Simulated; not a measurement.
# interstitial Li in Y: molecular dynamics, part 2 of 2

Aim: see whether the interstitial stays in its void or moves on. The start is relaxed first. Runs: 200 steps of 1 fs under a Langevin thermostat at 1200 K; 280 steps of 1 fs under a Nosé-Hoover thermostat at 1680 K. The host cell (hcp) has 16 atoms; the extra atom is the last.

DFT PBE, plane waves, PAW, scalar-relativistic, no spin polarisation. The steps go on from the part before.

## 8. Run 2

280 steps of 1 fs under a Nosé-Hoover thermostat at 1680 K, starting from the last frame of an earlier run, with new velocities.

Contents of input.yaml:

```yaml
accuracy: low
crystal:
  lattice:
    - [-3.65, -6.321985, 0.0]
    - [5.475, -3.160993, 0.0]
    - [0.0, 0.0, 11.4683]
  atoms:
    - { symbol: "Y", position: [0.65559812, 0.47253929, 0.04640496] }
    - { symbol: "Y", position: [0.45046246, 0.30728061, 0.27591539] }
    - { symbol: "Y", position: [0.7098731, 0.43398313, 0.54212934] }
    - { symbol: "Y", position: [0.47586321, 0.32667873, 0.81204122] }
    - { symbol: "Y", position: [0.46258397, -0.01399948, 0.06757712] }
    - { symbol: "Y", position: [0.17546624, 0.80035315, 0.2509242] }
    - { symbol: "Y", position: [0.47652479, -0.01182866, 0.49198626] }
    - { symbol: "Y", position: [0.2676876, 0.75962427, 0.81135485] }
    - { symbol: "Y", position: [0.17832874, 0.48691696, 0.04208284] }
    - { symbol: "Y", position: [-0.0342159, 0.30198704, 0.28855474] }
    - { symbol: "Y", position: [0.24189558, 0.56065242, 0.51731328] }
    - { symbol: "Y", position: [0.04525741, 0.24188121, 0.71606473] }
    - { symbol: "Y", position: [-0.07700019, -0.00629705, 0.00246391] }
    - { symbol: "Y", position: [0.74840749, 0.76814858, 0.25896066] }
    - { symbol: "Y", position: [-0.01916414, -0.02987549, 0.49699018] }
    - { symbol: "Y", position: [0.68790933, 0.91129372, 0.72235111] }
    - { symbol: Li, position: [0.88735941, 0.58611704, 0.82456849] }
basis:
  ecutwfc: 420.0
kpoints:
  mp_grid: { grid: [2, 2, 1] }
hamiltonian:
  xc: pbe
scf:
  occupations: { method: fermi_dirac, width: 0.05 }
  lower_state_search: "off"
md:
  timestep: 1
  n_steps: 280
  ensemble: nvt_nose_hoover
  temperature: 1680.0
  initial_velocities: maxwell_boltzmann
  seed: 27325
  nose_hoover: { tau: 200.0, chain_length: 1 }
```

The run is started by

```sh
dft run input.yaml --threads 2 --pin off --max-ram 5120MiB --backend cpu --events-out ev --progress --plain --runs-dir out
```

Standard output, shortened:

```text
Warning: md: disabling space-group detection — thermal motion breaks the input geometry's symmetry, so no spatial operation reduces the k-mesh or symmetrises the density; time reversal is kept, so that k and −k are solved as one point where they differ and the mesh holds both, and exact [...]
Warning: RAYON_NUM_THREADS=2 ignored (pool sized by the plan → 2); use --threads N
[...]
Pseudopotentials: kind: paw
Pseudopotential: Y, paw, valence charge 11, recommended cutoff 420 eV (normal), Y.paw
Pseudopotential: Li, paw, valence charge 3, recommended cutoff 420 eV (normal), Li.paw
[...]
md step    27: t =    27.00 fs  T =  1301.0 K  F+E_penalty+E_count = -61778.64525599 eV  E_kin = 2.690597 eV  conserved = -61775.95852687 eV  (3 SCF iters)
[...]
md step    36: t =    36.00 fs  T =  1316.8 K  F+E_penalty+E_count = -61778.67312012 eV  E_kin = 2.723422 eV  conserved = -61775.95866457 eV  (2 SCF iters)
md step    37: t =    37.00 fs  T =  1322.5 K  F+E_penalty+E_count = -61778.68419154 eV  E_kin = 2.735200 eV  conserved = -61775.95868352 eV  (2 SCF iters)
md step    38: t =    38.00 fs  T =  1328.5 K  F+E_penalty+E_count = -61778.69576413 eV  E_kin = 2.747512 eV  conserved = -61775.95870224 eV  (3 SCF iters)
```

## 9. The output, continued: dynamics from the last frame of the run before

Output, continued, shortened:

```text
md step    39: t =    39.00 fs  T =  1334.5 K  F+E_penalty+E_count = -61778.70753192 eV  E_kin = 2.760052 eV  conserved = -61775.95872063 eV  (2 SCF iters)
[...]
md step    59: t =    59.00 fs  T =  1335.1 K  F+E_penalty+E_count = -61778.68696400 eV  E_kin = 2.761262 eV  conserved = -61775.95874491 eV  (2 SCF iters)
[...]
  atom   4  Y     -0.58983987     0.75094771    -0.87514501
  atom   5  Y     -0.10674996    -0.06229202    -0.20088278
  atom   6  Y     -0.50433252    -0.26716247     1.54163061
  atom   7  Y      0.79197835    -0.68613587    -0.43936010
  atom   8  Y      1.05231703    -0.38627485    -0.73796226
[...]
--- MD trajectory: 280 steps, t = 0.0 → 280.0 fs ---
  final state: T = 1461.8 K   F+E_penalty+E_count = -61778.01491385 eV   E_kin = 3.023198 eV
  conserved energy: peak-to-peak 4.762e-4 eV (2.801e-5 eV/atom) over 280.0 fs
```

Wall time 19 min (2 threads of Intel Xeon Platinum 8488C (Sapphire Rapids), shared host); peak memory 1.2 GiB.

## 10. Frames and traces

One step in 15; energies are changes from step 0; msd is the mean square displacement from the start, the centre of mass held:

| time (fs) | T (K) | potential energy change (meV/atom) | conserved energy change (meV/atom) | msd Li (Å²) | msd Y (Å²) |
| --- | --- | --- | --- | --- | --- |
| 0.0 | 1680 | 0.0 | 0.00 | 0.000 | 0.000 |
| 15.0 | 1447 | 28.4 | 0.02 | 0.150 | 0.009 |
| 30.0 | 1296 | 47.0 | 0.02 | 0.202 | 0.034 |
| 45.0 | 1366 | 39.2 | 0.01 | 0.082 | 0.071 |
| 60.0 | 1328 | 44.9 | 0.01 | 0.299 | 0.116 |
| 75.0 | 1265 | 53.9 | 0.02 | 0.718 | 0.165 |
| 90.0 | 1366 | 43.4 | 0.01 | 0.915 | 0.218 |
| 105.0 | 1429 | 38.0 | 0.02 | 0.866 | 0.272 |
| 120.0 | 1473 | 35.4 | 0.01 | 0.532 | 0.326 |
| 135.0 | 1421 | 44.6 | 0.01 | 0.171 | 0.377 |
| 150.0 | 1274 | 65.6 | 0.02 | 0.133 | 0.419 |
| 165.0 | 1262 | 70.2 | 0.03 | 0.434 | 0.449 |
| 180.0 | 1498 | 45.4 | 0.00 | 1.173 | 0.464 |
| 195.0 | 1561 | 42.6 | 0.02 | 2.642 | 0.469 |
| 210.0 | 1696 | 31.1 | 0.01 | 4.304 | 0.470 |
| 225.0 | 1804 | 23.5 | 0.01 | 5.717 | 0.475 |
| 240.0 | 1648 | 47.7 | 0.02 | 6.561 | 0.489 |
| 255.0 | 1569 | 62.3 | 0.02 | 6.876 | 0.512 |
| 270.0 | 1522 | 72.8 | 0.02 | 7.069 | 0.544 |
| 280.0 | 1462 | 83.4 | 0.02 | 7.350 | 0.569 |

time (fs), T (K) and a bar:
```
      0.0       1680 ########################
     12.0       1505 ##############
     24.0       1319 #####
     37.0       1323 #####
     49.0       1374 #######
     61.0       1320 #####
     73.0       1263 ##
     85.0       1327 #####
     97.0       1406 #########
    110.0       1443 ###########
    122.0       1476 #############
    134.0       1430 ##########
    146.0       1311 ####
    158.0       1232 
    170.0       1328 #####
    183.0       1535 ################
    195.0       1561 #################
    207.0       1650 ######################
    219.0       1800 ##############################
    231.0       1759 ############################
    243.0       1617 ####################
    256.0       1568 ##################
    268.0       1534 ################
    280.0       1462 ############
```

Pair distribution over the second half of the run:

| r (Å) | g Y–Y | g Y–Li |
| --- | --- | --- |
| 0.68 | 0.00 | 0.00 |
| 0.84 | 0.00 | 0.00 |
| 1.00 | 0.00 | 0.00 |
| 1.16 | 0.00 | 0.00 |
| 1.32 | 0.00 | 0.00 |
| 1.48 | 0.00 | 0.00 |
| 1.64 | 0.00 | 0.00 |
| 1.80 | 0.00 | 0.00 |
| 1.96 | 0.00 | 0.00 |
| 2.12 | 0.00 | 0.00 |
| 2.28 | 0.00 | 0.67 |
| 2.44 | 0.00 | 2.02 |
| 2.60 | 0.00 | 2.06 |
| 2.76 | 0.03 | 2.54 |
| 2.92 | 0.43 | 2.04 |
| 3.08 | 1.16 | 1.56 |

First peaks of g(r) that rise above 1 (not always the tallest), and, where a minimum follows, the mean number of second-named atoms round a first-named one up to the next minimum:

| pair | peak (Å) | height | minimum (Å) | neighbours |
| --- | --- | --- | --- | --- |
| Y–Li | 2.52 | 2.2 | - | - |

## 11. Snapshots as a file

Extended XYZ, with forces in eV/Å:

```xyz
17
Lattice="-3.650 -6.322 0.000 5.475 -3.161 0.000 0.000 0.000 11.468" Properties=species:S:1:pos:R:3:forces:R:3 pbc="T T T" time_fs=47.0 T=1372 dE=0.6568
Y     0.506   -5.573    0.691   -0.526   -0.856   -0.715
Y    -0.276   -4.050    3.329    0.952    0.244    0.085
Y    -0.277   -6.025    6.301    0.738    0.168   -0.317
Y     0.040   -4.036    9.158   -0.280    0.190    0.210
Y    -1.603   -2.788    0.640   -0.314   -0.254   -1.100
Y     3.923   -4.013    3.048   -0.473    0.477   -0.800
Y    -1.943   -2.870    5.718    1.149   -0.532    0.065
Y     3.189   -4.034    9.200    1.105    0.102   -0.583
Y     1.724   -2.651    0.421    0.537    0.823    0.302
Y     1.863   -0.677    3.440   -0.001   -0.521   -0.622
Y     2.092   -3.493    5.595   -1.467    1.288    1.132
Y     1.151   -0.904    8.083   -0.211   -1.460    1.311
Y     0.253    0.615   -0.132    0.229   -0.254    0.456
Y     1.726   -7.100    3.187   -0.065    0.110    0.006
Y    -0.281    0.349    5.808   -0.261    0.368    0.003
Y     2.576   -7.134    8.243   -0.896    0.026    0.721
Li    0.008   -7.263    9.663   -0.216    0.083   -0.154
17
Lattice="-3.650 -6.322 0.000 5.475 -3.161 0.000 0.000 0.000 11.468" Properties=species:S:1:pos:R:3:forces:R:3 pbc="T T T" time_fs=93.0 T=1386 dE=0.7041
Y     0.702   -5.692    0.697   -0.558    0.177    0.054
Y    -0.371   -4.238    3.490    0.983    0.127   -1.429
Y    -0.194   -6.154    6.324   -0.224    0.578    0.070
Y    -0.021   -3.990    9.038    0.662   -0.037    0.249
Y    -1.523   -2.748    0.259   -0.651   -0.570   -0.168
Y     4.004   -4.293    3.065   -0.254    1.127   -0.762
Y    -1.836   -2.848    5.819    0.719    0.134    0.877
Y     3.433   -3.936    8.967   -0.227    0.930   -0.097
Y     1.554   -2.470    0.413    1.276   -0.100    0.178
Y     1.939   -0.721    3.440   -0.242   -0.622   -0.307
Y     1.706   -3.417    5.510    0.242    0.551    1.070
Y     1.080   -1.065    8.209    0.158   -0.520    0.027
Y     0.304    0.655   -0.189   -0.072   -0.180    0.609
Y     1.959   -7.005    3.405   -1.083   -0.023   -0.914
Y    -0.516    0.540    5.906    0.197   -0.788   -0.224
Y     2.487   -7.040    8.355   -1.316   -0.355    1.033
Li   -0.513   -6.779    9.931    0.390   -0.430   -0.267
17
Lattice="-3.650 -6.322 0.000 5.475 -3.161 0.000 0.000 0.000 11.468" Properties=species:S:1:pos:R:3:forces:R:3 pbc="T T T" time_fs=140.0 T=1373 dE=0.8751
Y     0.766   -5.792    0.691   -0.687    0.143   -0.678
Y    -0.255   -4.386    3.350    0.234    0.758   -1.036
Y    -0.149   -6.151    6.349   -0.703    0.709   -0.060
Y     0.035   -3.987    8.977    0.252   -1.263    0.260
Y    -1.566   -2.816   -0.173    0.047    0.346    0.916
Y     4.021   -4.336    2.904   -0.278    0.699   -0.387
Y    -1.581   -2.813    6.090   -1.043    0.109    0.004
Y     3.626   -3.651    8.713   -1.426   -0.356    0.698
Y     1.646   -2.304    0.438    0.547   -0.953   -0.220
Y     1.971   -0.902    3.376    0.024    0.015    0.290
Y     1.354   -3.198    5.665    1.638   -0.150    0.315
Y     1.038   -1.333    8.357    0.580    1.262   -0.286
Y     0.359    0.640   -0.100    0.085   -0.486    0.809
Y     1.981   -6.923    3.459   -0.416   -0.635   -0.024
Y    -0.704    0.575    5.951    0.982   -0.791   -0.644
Y     2.139   -7.008    8.677    0.836    0.085   -0.407
Li   -0.182   -7.265    9.688   -0.670    0.508    0.451
17
Lattice="-3.650 -6.322 0.000 5.475 -3.161 0.000 0.000 0.000 11.468" Properties=species:S:1:pos:R:3:forces:R:3 pbc="T T T" time_fs=187.0 T=1561 dE=0.6785
Y     0.699   -5.853    0.571    0.512   -0.048    0.223
Y    -0.080   -4.354    2.979   -0.449    1.303    0.466
Y    -0.250   -6.009    6.353   -0.267   -0.396   -0.533
Y     0.172   -4.232    8.971    0.351    0.130   -0.170
Y    -1.605   -2.820   -0.414    0.620    0.690    1.158
Y     3.968   -4.213    2.650   -0.356   -0.008    0.300
Y    -1.553   -2.744    6.387   -1.628   -0.008   -0.445
Y     3.533   -3.409    8.611   -0.731   -0.484    1.166
Y     1.878   -2.354    0.427   -0.151   -1.214   -0.326
Y     2.002   -1.084    3.367    0.030    0.616    0.284
Y     1.363   -3.022    5.892    1.269   -1.021   -0.791
Y     1.076   -1.345    8.441   -0.334    1.326    0.343
Y     0.423    0.530    0.169   -0.407    0.135    0.438
Y     1.902   -6.972    3.483    0.365   -0.370   -0.149
Y    -0.677    0.435    5.851    1.044    0.079   -0.463
Y     1.876   -6.992    8.954    0.452   -0.617   -0.997
Li   -0.763   -6.569   10.123   -0.322   -0.113   -0.504
17
Lattice="-3.650 -6.322 0.000 5.475 -3.161 0.000 0.000 0.000 11.468" Properties=species:S:1:pos:R:3:forces:R:3 pbc="T T T" time_fs=233.0 T=1736 dE=0.5901
Y     0.712   -5.964    0.453   -0.239   -0.447    0.101
Y     0.009   -4.051    2.687   -0.378    0.238    0.853
Y    -0.414   -5.930    6.235    0.170   -0.583   -0.537
Y     0.382   -4.444    8.926   -0.519    1.409   -0.201
Y    -1.512   -2.672   -0.403    0.572    0.014    0.288
Y     3.830   -4.079    2.471   -0.429   -0.412    1.565
Y    -1.863   -2.682    6.591    0.092   -0.478   -0.425
Y     3.296   -3.317    8.746    0.793   -0.584    0.498
Y     2.099   -2.634    0.320   -0.380    0.474   -0.648
Y     2.042   -1.135    3.408    0.053    0.717   -0.421
Y     1.643   -3.050    5.978   -0.403   -0.258   -0.405
Y     1.014   -1.072    8.548   -0.495   -0.732   -0.753
Y     0.388    0.446    0.563   -0.128    0.322    0.366
Y     1.888   -7.101    3.476    0.372    0.567   -0.390
Y    -0.427    0.288    5.661   -0.076    0.003    0.554
Y     1.719   -7.104    9.039   -0.167   -0.535   -0.664
Li   -1.778   -5.771   10.032    1.164    0.284    0.218
17
Lattice="-3.650 -6.322 0.000 5.475 -3.161 0.000 0.000 0.000 11.468" Properties=species:S:1:pos:R:3:forces:R:3 pbc="T T T" time_fs=280.0 T=1462 dE=1.4185
Y     0.737   -6.168    0.400    0.350    0.025    0.740
Y     0.016   -3.670    2.576   -0.195   -0.847    0.670
Y    -0.541   -5.968    5.999    0.829    0.105    0.327
Y     0.540   -4.338    8.780   -0.590    0.751   -0.875
Y    -1.288   -2.501   -0.314   -0.107   -0.062   -0.201
Y     3.575   -4.028    2.636   -0.504   -0.267    1.542
Y    -2.198   -2.726    6.704    0.792   -0.686   -0.439
Y     3.199   -3.350    8.997    1.052   -0.386   -0.738
Y     2.230   -2.841    0.091   -0.988    1.053    0.821
Y     2.103   -1.032    3.353    0.329    0.129   -0.836
Y     1.878   -3.143    5.954   -0.686    0.735   -0.484
Y     0.867   -0.881    8.564    0.811   -0.569    0.046
Y     0.339    0.419    0.984    0.521   -0.314   -1.482
Y     1.956   -7.106    3.401    0.166    0.924    0.431
Y    -0.172    0.132    5.568   -0.948   -0.160    0.431
Y     1.522   -7.344    8.982    0.119    0.133   -0.060
Li   -1.244   -5.213   10.360   -0.950   -0.562    0.110
```

On run 2: Against a set 1680 K the second half averages 1532 K with a spread of 167 K (in equilibrium 17 atoms would scatter by about 343 K, over a far longer run). The conserved energy strays from its start by at most 0.03 meV/atom, under 0.1 % of the mean kinetic energy, so a step of 1 fs is short enough over this time. By the end 1 of 17 atoms (1 Li) stand more than 2.19 Å from where they began, which a hop, a wide rattle in a roomy site or the turn of a group can give. The interstitial Li17 strays up to 2.72 Å from where this run began and ends 2.72 Å from it (the host's drift taken out).

## 12. What came out

The summary covers parts 1 to 2.

| quantity | value |
| --- | --- |
| relaxation of the start | 10 moves, 2.812 eV lower |
| run 1: length | 200 steps of 1 fs |
| run 1: temperature, first and last step | 1129 and 995 K |
| run 1: temperature, second half | mean 1006 K, from 691 to 1228 K |
| run 1: potential energy, second half | +117 meV/atom from this run's first step |
| run 1: mean square displacement, second half | Y 0.103, Li 0.079 Å² |
| run 2: length | 280 steps of 1 fs |
| run 2: temperature, first and last step | 1680 and 1462 K |
| run 2: temperature, second half | mean 1532 K, from 1232 to 1809 K |
| run 2: potential energy, second half | +52 meV/atom from this run's first step |
| run 2: largest change of the conserved energy | 0.03 meV/atom |
| run 2: mean square displacement, second half | Li 3.9, Y 0.477 Å² |

In words: Mean temperatures of the second halves: 1006 K, 1532 K. In the last run: the interstitial Li17 strays up to 2.72 Å from where this run began and ends 2.72 Å from it (the host's drift taken out). Averages from a run of 280 fs with 17 atoms are rough. The settings are cheap ones for dynamics (low accuracy level or one k-point).
